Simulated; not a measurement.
Write a Python script for the Python package of the program (0.2.0) that makes a short molecular-dynamics run of CH4AsBO, SMILES B1C[AsH]O1. Settings: B3LYP, def2-SVP basis, multiplicity 1, D3BJ dispersion.

Input file `ch4asbo.xyz`:
```text
8

B    -0.18100    1.03120   -0.38070
C     0.55510    0.01890    0.52370
As   -0.89230   -1.23770    0.59960
O    -1.41030    0.28360   -0.21990
H     0.18630    1.64430   -1.35490
H     0.78900    0.46470    1.52120
H     1.48110   -0.38810    0.01870
H    -0.43590   -1.87400   -0.76350
```

`md_ch4asbo.py`:
```python
"""A short Born-Oppenheimer trajectory of CH4AsBO."""

import dft as az
import numpy as np

ch4asbo = az.Crystal.molecule_from_extxyz("ch4asbo.xyz")

setup = (
    ch4asbo.calculation()
    .basis(gaussian="def2-SVP")
    .functional("b3lyp", dispersion="d3bj")
    .md("nvt_nose_hoover", timestep=1.0, steps=30, temperature=500, initial_velocities="maxwell_boltzmann", seed=64, thermostat_time=20)
)
frames = []
setup.session().plan().execute(on_event=lambda e: frames.append(e["data"]) if e["event"] == "md_step" else None)
print("t (fs)   E_pot (eV)      E_kin (eV)   T (K)   d(0-1) (A)")
for f in frames[::2]:
    xyz = np.array(f["positions_ang"])
    print(f"{f['time_fs']:6.2f} {f['lagrangian_ev']:14.5f} {f['e_kin_ev']:10.5f} {f['temperature_k']:8.1f} {np.linalg.norm(xyz[0] - xyz[1]):9.4f}")
kept = np.array([f["conserved_ev"] for f in frames])
print(f"conserved energy moves by at most {1000 * np.ptp(kept):.3f} meV")
```

```console
$ python md_ch4asbo.py
t (fs)   E_pot (eV)      E_kin (eV)   T (K)   d(0-1) (A)
  0.00   -64657.24090    0.38778    500.0    1.5442
  2.00   -64657.43530    0.58605    755.6    1.5590
  4.00   -64657.89457    1.02630   1323.3    1.5753
  6.00   -64658.21382    1.28631   1658.6    1.5926
  8.00   -64658.23536    1.20042   1547.8    1.6090
 10.00   -64658.24892    1.06134   1368.5    1.6225
 12.00   -64658.16831    0.83711   1079.4    1.6349
 14.00   -64658.09091    0.64698    834.2    1.6476
 16.00   -64657.95045    0.43750    564.1    1.6585
 18.00   -64657.79247    0.25173    324.6    1.6629
 20.00   -64657.78773    0.22819    294.2    1.6596
 22.00   -64657.79425    0.22805    294.0    1.6532
 24.00   -64657.92093    0.34781    448.5    1.6487
 26.00   -64658.17822    0.58922    759.7    1.6470
 28.00   -64658.32124    0.71462    921.4    1.6439
 30.00   -64658.43019    0.78880   1017.1    1.6339
conserved energy moves by at most 13.038 meV
```

Reading the output:
- These settings explore the input space; basis and method may be short of convergence.
- The trajectory is only some femtoseconds long, so its temperature is not equilibrated; where the script doesn't relax first, it starts from a rough generated geometry.
- b3lyp holds the VWN-RPA fit, as in Gaussian; the form of ORCA and Turbomole is b3lyp5.
- The temperature counts the internal degrees of freedom alone.
- With hydrogen a step over 0.5 fs is long.
- It ran for 2.1 min on 1 thread of Arm Neoverse V2, on a shared host, peak memory 0.27 GiB.

(Lines on the test bed's own set-up are left out of the output.)
